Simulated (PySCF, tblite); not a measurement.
# C4H10BBrSi: geometry, infrared bands and NMR shifts

What infrared bands and NMR shifts should C4H10BBrSi (`Br[SiH2]BC1CCC1`) show?

The runs use tblite 0.8.0 and PySCF 2.14.0, with density-fitted response routines of our own; the level of theory stands in each step. All values are computed, except where a source is named. Atoms are numbered from 0 throughout.

## Step 1: The starting structure

17 atoms, charge 0, multiplicity 1; geometry from: force field or distance geometry start.

Bonds of the start (Å): Br0–Si1 2.24, Si1–B2 1.94, B2–C3 1.59, C3–C4 1.50, C4–C5 1.51, C5–C6 1.52, C6–C3 1.50, Si1–H7 1.46, Si1–H8 1.48, B2–H9 1.20, C3–H10 1.13, C4–H11 1.10, C4–H12 1.09, C5–H13 1.09, C5–H14 1.11, C6–H15 1.13, C6–H16 1.10.

## Step 2: Relaxing the molecule with GFN2-xTB

The job: settings as JSON, then the geometry in Å.

```
{"job": {"kind": "relax", "xc": "GFN2-xTB", "basis": "xTB"}, "charge": 0, "multiplicity": 1}
Br     2.586400    -1.586500    -1.229400
Si     2.723900     0.276200     0.009600
B      0.922800     0.958500     0.211600
C     -0.215500    -0.041300     0.694900
C     -0.672700    -1.062300    -0.298300
C     -1.945000    -0.276500    -0.495100
C     -1.581800     0.570500     0.718100
H      3.538500     1.318300    -0.614000
H      3.228700     0.018100     1.371500
H      0.807000     2.071800     0.631900
H      0.118000    -0.527400     1.653500
H     -0.766600    -2.059700     0.152000
H     -0.115400    -1.126100    -1.234800
H     -2.882400    -0.801800    -0.310600
H     -1.894700     0.361200    -1.403800
H     -2.200700     0.283300     1.620800
H     -1.657400     1.635800     0.460600
```

On the command line:

```
$ OMP_NUM_THREADS=1 python probes_run.py task.json out
```

One launch serves the whole session: the jobs run in the order shown.

What it wrote:

```text
step      E/eV     max force
  0    -563.11718    2.424
  1    -563.32538    1.276
  2    -563.42900    0.895
  3    -563.58755    1.005
  4    -563.65434    0.576
  5    -563.69849    0.397
  6    -563.72511    0.413
  7    -563.75451    0.411
  8    -563.77545    0.315
  9    -563.79215    0.270
 10    -563.80320    0.213
 11    -563.81116    0.203
 12    -563.81757    0.211
 13    -563.82265    0.201
 14    -563.82613    0.134
 15    -563.82868    0.107
 16    -563.83078    0.115
 17    -563.83258    0.117
 18    -563.83418    0.090
 19    -563.83562    0.089
 20    -563.83681    0.076
 21    -563.83771    0.073
 22    -563.83843    0.078
 23    -563.83914    0.066
 24    -563.83976    0.050
 25    -563.84015    0.044
 26    -563.84038    0.038
 27    -563.84056    0.035
 28    -563.84075    0.031
 29    -563.84091    0.026
 30    -563.84104    0.027
 31    -563.84116    0.029
 32    -563.84134    0.042
 33    -563.84158    0.045
 34    -563.84182    0.035
 35    -563.84199    0.028
 36    -563.84212    0.028
 37    -563.84226    0.028
 38    -563.84243    0.038
 39    -563.84261    0.041
 40    -563.84279    0.031
 41    -563.84296    0.033
 42    -563.84313    0.028
 43    -563.84329    0.033
 44    -563.84343    0.028
 45    -563.84358    0.035
 46    -563.84377    0.039
 47    -563.84399    0.040
 48    -563.84422    0.043
 49    -563.84440    0.027
 50    -563.84454    0.028
 51    -563.84466    0.031
 52    -563.84481    0.033
 53    -563.84503    0.051
 54    -563.84537    0.067
 55    -563.84585    0.064
 56    -563.84646    0.063
 57    -563.84724    0.075
 58    -563.84841    0.111
 59    -563.85049    0.160
 60    -563.85403    0.221
 61    -563.85853    0.201
 62    -563.83253    0.550
 63    -563.86479    0.169
 64    -563.86750    0.129
 65    -563.87215    0.232
 66    -563.87531    0.174
 67    -563.88169    0.109
 68    -563.88448    0.092
 69    -563.88676    0.107
 70    -563.88866    0.112
 71    -563.88954    0.162
 72    -563.89165    0.086
 73    -563.89259    0.055
 74    -563.89336    0.046
 75    -563.89365    0.036
 76    -563.89382    0.034
 77    -563.89391    0.021
 78    -563.89399    0.017
 79    -563.89407    0.020
 80    -563.89415    0.020
 81    -563.89423    0.026
 82    -563.89434    0.026
 83    -563.89443    0.023
 84    -563.89451    0.022
 85    -563.89458    0.022
 86    -563.89467    0.028
 87    -563.89484    0.035
 88    -563.89513    0.044
 89    -563.89549    0.040
 90    -563.89580    0.037
 91    -563.89601    0.035
 92    -563.89619    0.036
 93    -563.89643    0.038
 94    -563.89668    0.032
 95    -563.89686    0.027
 96    -563.89697    0.019
 97    -563.89705    0.022
 98    -563.89713    0.021
 99    -563.89720    0.021
100    -563.89727    0.021
101    -563.89736    0.022
102    -563.89749    0.033
103    -563.89767    0.039
104    -563.89789    0.037
105    -563.89819    0.047
106    -563.89860    0.047
107    -563.89920    0.064
108    -563.89994    0.068
109    -563.90035    0.104
110    -563.89961    0.148
111    -563.90130    0.059
112    -563.90161    0.045
113    -563.90254    0.040
114    -563.90287    0.055
115    -563.90318    0.042
116    -563.90344    0.035
117    -563.90364    0.034
118    -563.90386    0.038
119    -563.90403    0.030
120    -563.90414    0.025
121    -563.90424    0.021
122    -563.90435    0.027
123    -563.90444    0.021
124    -563.90450    0.014
125    -563.90454    0.010
126    -563.90457    0.011
127    -563.90461    0.010
```

Relaxation path: (not every step is listed)

```csv
step,energy from step 0 (eV),largest force (eV/Å)
0,0.0000,2.4242
1,-0.2082,1.2765
2,-0.3118,0.8954
3,-0.4704,1.0052
4,-0.5372,0.5763
5,-0.5813,0.3971
6,-0.6079,0.4135
7,-0.6373,0.4113
8,-0.6583,0.3148
19,-0.7184,0.0894
30,-0.7239,0.0266
41,-0.7258,0.0330
52,-0.7276,0.0333
63,-0.7476,0.1687
74,-0.7762,0.0461
85,-0.7774,0.0217
96,-0.7798,0.0192
107,-0.7820,0.0637
118,-0.7867,0.0379
122,-0.7872,0.0270
123,-0.7873,0.0213
124,-0.7873,0.0142
125,-0.7874,0.0103
126,-0.7874,0.0107
127,-0.7874,0.0095
```

Distances of close pairs at the start and the end, largest changes first:

```csv
bond,before (Å),after (Å),change (Å)
C3–C4,1.496,1.552,+0.056
C3–C6,1.497,1.548,+0.050
C6–H15,1.132,1.088,-0.043
B2–C3,1.590,1.560,-0.030
C4–C5,1.508,1.535,+0.027
C3–H10,1.125,1.099,-0.026
C5–H14,1.111,1.088,-0.023
B2–H9,1.196,1.174,-0.021
```

The end geometry stands in the next job.

## Step 3: Infrared spectrum with GFN2-xTB

The job: settings as JSON, then the geometry in Å.

```
{"job": {"kind": "ir", "xc": "GFN2-xTB", "basis": "xTB"}, "charge": 0, "multiplicity": 1}
Br     2.805653    -1.995021     0.124189
Si     2.720228     0.254550     0.088116
B      1.020208     0.874788     0.824736
C     -0.265218     0.000627     0.695568
C     -0.587385    -0.751739    -0.623327
C     -2.056981    -0.331434    -0.482835
C     -1.680400     0.625575     0.657043
H      2.978307     0.529035    -1.329832
H      3.958083     0.578874     0.802631
H      0.954444     1.903731     1.387222
H     -0.219624    -0.737028     1.509484
H     -0.391451    -1.821420    -0.622690
H     -0.103930    -0.309397    -1.494179
H     -2.697660    -1.147883    -0.155994
H     -2.500863     0.132156    -1.361528
H     -2.267442     0.535745     1.568854
H     -1.672966     1.670871     0.351018
```

What it wrote:

```text
mode    cm-1     km/mol
  1      30.5      3.05
  2      36.7      3.18
  3      66.4      1.43
  4      89.1      0.41
  5     145.0      2.96
  6     254.1      1.99
  7     327.1     12.57
  8     366.5     40.75
  9     383.8     11.45
 10     609.6     24.18
 11     628.4     27.10
 12     658.4     30.86
 13     700.0     54.20
 14     748.0    397.40
 15     801.8     20.66
 16     813.5    229.13
 17     822.1     14.67
 18     881.1     13.06
 19     968.4     14.30
 20     990.7      3.96
 21    1002.5      8.91
 22    1041.1      0.10
 23    1048.4      5.36
 24    1092.5      4.97
 25    1146.2      1.78
 26    1174.6      5.23
 27    1191.9      1.15
 28    1196.9      1.46
 29    1229.3     19.12
 30    1250.3      1.75
 31    1261.0      0.53
 32    1282.5      7.21
 33    1476.8      0.12
 34    1484.2      0.37
 35    1498.9      0.78
 36    2227.8    334.50
 37    2256.7    210.22
 38    2616.2    113.61
 39    2876.5     22.51
 40    2986.2     23.48
 41    2993.8      4.68
 42    3011.6     32.18
 43    3012.8     70.36
 44    3018.6     67.18
 45    3025.5     43.64
```

The strongest bands and the atoms that carry them (share of the mass-weighted mode):

```csv
cm⁻¹,km/mol,atoms
700,54.2,"H8 17 %, B2 16 %"
748,397.4,"H8 34 %, H7 22 %, Si1 17 %, B2 15 %"
814,229.1,"H7 44 %, H8 43 %"
2228,334.5,"H7 76 %, H8 21 %"
2257,210.2,"H8 76 %, H7 21 %"
2616,113.6,H9 92 %
3013,70.4,"H14 57 %, H15 12 %"
3019,67.2,"H13 44 %, H14 21 %, H11 18 %"
```

## Step 4: NMR shieldings: PBE0/pcSseg-1

Same as in step 3 but for these lines:

```diff
@@ -1,2 +1,2 @@
-{"job": {"kind": "ir", "xc": "GFN2-xTB", "basis": "xTB"}, "charge": 0, "multiplicity": 1}
+{"job": {"kind": "nmr", "xc": "PBE0", "basis": "pcSseg-1"}, "charge": 0, "multiplicity": 1}
 Br     2.805653    -1.995021     0.124189
```

Level: GIAO PBE0/pcSseg-1 NMR shielding, non-relativistic, gas phase.

What it wrote:

```text
coarse grid: 64368 points
cycle   1  E = -3045.9247297784  dE = -5.715e-01  |g| = 7.482e-01  |ddm| = 3.774e+00
cycle   2  E = -3045.9189493980  dE =  5.780e-03  |g| = 4.992e-01  |ddm| = 7.856e-01
cycle   3  E = -3045.9595650790  dE = -4.062e-02  |g| = 1.912e-01  |ddm| = 5.965e-01
cycle   4  E = -3045.9687355301  dE = -9.170e-03  |g| = 2.755e-02  |ddm| = 1.823e-01
cycle   5  E = -3045.9688274177  dE = -9.189e-05  |g| = 4.413e-03  |ddm| = 2.113e-02
cycle   6  E = -3045.9688315814  dE = -4.164e-06  |g| = 1.105e-03  |ddm| = 6.283e-03
final grid: 134760 points
cycle   7  E = -3045.9688956406  dE = -7.874e-08  |g| = 1.113e-03  |ddm| = 3.446e-03
cycle   8  E = -3045.9688955803  dE =  6.032e-08  |g| = 1.239e-03  |ddm| = 2.395e-03
cycle   9  E = -3045.9688959665  dE = -3.862e-07  |g| = 8.585e-05  |ddm| = 1.196e-03
cycle  10  E = -3045.9688959685  dE = -2.047e-09  |g| = 1.609e-05  |ddm| = 1.131e-04
cycle  11  E = -3045.9688959686  dE = -3.774e-11  |g| = 2.115e-06  |ddm| = 1.338e-05
converged SCF energy = -3045.9688959686

GIAO shielding tensors (ppm)
atom      isotropic    diamagn.    paramagn.     s11        s22        s33       span
  0 Br    2893.384    3125.968    -232.584   2768.292   2902.697   3009.165    240.873
  1 Si     392.534     877.292    -484.758    317.390    393.108    467.104    149.714
  2 B      -10.677     193.905    -204.582   -103.217    -52.119    123.303    226.520
  3 C      138.259     251.359    -113.100    114.183    138.032    162.562     48.379
  4 C      157.241     247.758     -90.518    129.112    160.579    182.031     52.920
  5 C      167.359     251.161     -83.803    156.092    165.938    180.046     23.954
  6 C      156.430     249.766     -93.337    128.999    160.208    180.082     51.083
  7 H       26.225      27.281      -1.056     22.510     24.006     32.158      9.648
  8 H       26.312      26.695      -0.384     20.868     24.502     33.564     12.696
  9 H       21.907      29.565      -7.657     12.395     25.601     27.726     15.331
 10 H       28.594      31.698      -3.104     23.716     30.596     31.469      7.753
 11 H       28.540      31.257      -2.717     23.473     28.339     33.808     10.335
 12 H       29.355      32.063      -2.709     25.011     30.282     32.771      7.760
 13 H       29.523      30.185      -0.662     26.268     27.528     34.774      8.506
 14 H       29.858      29.870      -0.013     26.415     26.751     36.407      9.992
 15 H       29.127      30.132      -1.005     25.846     26.295     35.238      9.392
 16 H       29.262      31.060      -1.798     26.081     27.609     34.096      8.014
```

It took 71 s on 1 thread of Arm Neoverse N1, shared host; peak memory 0.88 GiB.

Shifts follow as δ = σ(reference) − σ, with reference shieldings (ppm) from runs at the same level and on the same kind of geometry: 1H TMS 31.72, 13C TMS 186.9, 29Si TMS 349.2, 11B BF3·OEt2 100.1, 79Br HBr 2622. The references are single molecules in the gas phase. Atoms listed in one row are averaged.

```csv
atoms,environment,σ (ppm),δ (ppm),δ scaled to CDCl3
C3,sp3 CH bonded to B,138.3,48.7,45.6
"C4, C6",sp3 CH2 in a ring,156.8,30.1,27.5
C5,sp3 CH2 in a ring,167.4,19.6,17.2
H9,"hydrogen on a boron bonded to C, Si",21.91,9.81,–
"H7, H8","hydrogen on a silicon bonded to B, Br",26.27,5.45,–
H10,hydrogen on an sp3 CH bonded to B,28.59,3.12,3.05
"H11, H15",hydrogen on an sp3 CH2 in a ring,28.83,2.88,2.82
"H12, H16",hydrogen on an sp3 CH2 in a ring,29.31,2.41,2.38
H13,hydrogen on an sp3 CH2 in a ring,29.52,2.19,2.17
H14,hydrogen on an sp3 CH2 in a ring,29.86,1.86,1.86
Br0,bromine bonded to Si,2893,-271,–
Si1,"silicon bonded to B, Br, 2 H",392.5,-43.4,–
B2,"boron bonded to C, Si, H",-10.7,110.7,–
```

The scaled column applies a straight-line fit of computed shieldings to shifts measured in CDCl3, with any fitted terms for Cl, Br or S neighbours (root-mean-square error 0.16 ppm for H, 1.9 ppm for C).

Charges from the same density, by scheme (e):

```csv
atoms,Mulliken,IAO,Hirshfeld,ESP fit
Br0,-0.40,-0.30,-0.13,-0.22
Si1,0.55,0.57,0.26,0.11
B2,0.05,-0.08,0.10,0.27
C3,-0.50,-0.24,-0.10,0.10
"C4, C6",-0.18,-0.25,-0.07,-0.06
C5,-0.21,-0.26,-0.07,-0.01
```

Mayer bond orders: Br0–Si1 0.87, Si1–B2 0.95, B2–C3 0.99, C3–C4 1.02, C4–C5 1.04, C5–C6 1.05, C6–C3 1.01.

Ring of atoms C3, C4, C5, C6: NICS(0) -1.0, NICS(1) 0.0, NICS(1)zz 5.3 ppm (means of both faces).

The fields below are evaluated on a grid from the run's orbitals.

Frontier orbitals at PBE0/pcSseg-1, with the share of their density that lies nearest to each atom:

```csv
orbital,energy (eV),lies on
HOMO,-7.72,Br0 54 %; B2 13 %; Si1 8 %
LUMO,-2.46,B2 52 %; H9 12 %; Si1 8 %
```

ELF in a plane through or near 7 of the atoms.

Ten even steps from ' ' (0.00) to '@' (1.00):
```
                                                        
                                                        
                      ....                              
                    ##@@%%--                            
                  --@@@@@@%%                            
          ..      --@@@@@@%%    ........                
      --%%@@%%....--%%@@@@==  ..==**++--..              
      %%@@@@@@**==##++--..**==++++--**==..              
    ::@@@@@@@@==..**%%..::@@**%%==++++--                
    ..%%@@@@@@::##::@@######--**++%%%%==..              
      ..--++==..++  ++::..**@@**==++--**++..            
          ..::----==::    ++++::%%**--%%%%--            
          ..--++**++::    ==++::******%%%%--            
          --==******--    ++%%%%++::::++++..            
          ==++######==    ==%%%%--                      
          ::==******--    ..++++..                      
            ..----::                                    
                                                        
                                                        
                                                        
```
The map spans 13.2 Å across and 9.7 Å up, centred on the molecule. Atoms in the plane (x, y in Å): Si1 (-2.7, 0.1), B2 (-1.1, 1.1), C4 (0.6, -1.0), C5 (2.1, -0.5), C6 (1.6, 0.9), H8 (-4.0, 0.7), H9 (-1.1, 2.2).

log10 of the density (e/Å³) in the same plane.

Ten even steps from ' ' (-4.0) to '@' (1.4):
```
                                                        
                      ....                              
                ....::::::::....                        
              ..::::--====--::::::::::..                
        ....::::--==++****==------------::..            
    ....::--------==**####++======++====--::            
    ::--==========++**####**++++******++==::..          
  ..::--++****++++**##@@%%******##%%##**==--..          
  ..--==++####****################@@##**==--::          
  ..::==++####%%@@####**##############**++--::          
    ::--==++**##@@##**++++**########%%##**==--..        
    ..::--++++******++++++**##%%####%%##**==--..        
    ..::--==++******++====**##%%######****==--..        
      ::--==++******++====**####**++++++++--::..        
      ..--==++++**++++====++++**++==------::..          
      ..::--==++++++==----========--::::::..            
        ..::----==----::::::::::::..                    
          ..::::::::::..  ......                        
                                                        
                                                        
```
The map spans 13.2 Å across and 9.7 Å up, centred on the molecule. Atoms in the plane (x, y in Å): Si1 (-2.7, 0.1), B2 (-1.1, 1.1), C4 (0.6, -1.0), C5 (2.1, -0.5), C6 (1.6, 0.9), H8 (-4.0, 0.7), H9 (-1.1, 2.2).

On the surface of density 0.002 e/bohr³ the electrostatic potential runs from -0.75 V near Br0 to 1.64 V near B2.

## Step 5: Summary of results

| quantity | value |
| --- | --- |
| strongest single infrared mode (GFN2-xTB) | 748 cm⁻¹, 397 km/mol |
| zero-point energy (GFN2-xTB) | 81.1 kcal/mol |
| 13C shifts against TMS (PBE0/pcSseg-1, means over atoms taken as alike) | 48.7, 30.1, 19.6 ppm |
| 1H shifts against TMS (PBE0/pcSseg-1, means over atoms taken as alike) | 9.81, 5.45, 3.12, 2.88, 2.41, 2.19, 1.86 ppm |
| 79Br shifts against HBr (PBE0/pcSseg-1) | -271 ppm |
| 29Si shifts against TMS (PBE0/pcSseg-1) | -43.4 ppm |
| 11B shifts against BF3·OEt2 (PBE0/pcSseg-1) | 110.7 ppm |
| surface potential, least and greatest | -0.75 V and 1.64 V |

In words: The optimisation took 127 steps and gained 0.787 eV; among the close pairs (by a distance rule), C3–C4 changed most, from 1.496 to 1.552 Å. All 45 modes are real, so the xTB geometry is a minimum. The strongest single mode, at 748 cm⁻¹, is spread over several atoms, H8, H7, Si1, B2 among them. Unscaled tight-binding wavenumbers are off by several per cent, some by more. Its intensities can rank the bands wrongly. At PBE0/pcSseg-1: The largest span, 241 ppm, is at Br0, where the paramagnetic term is -233 ppm. By nearest atom (PBE0/pcSseg-1), the HOMO sits on Br0 54 %; B2 13 % and the LUMO on B2 52 %; H9 12 %. Spin-orbit coupling is left out, which matters for shieldings and couplings at and beside the heavy atoms.
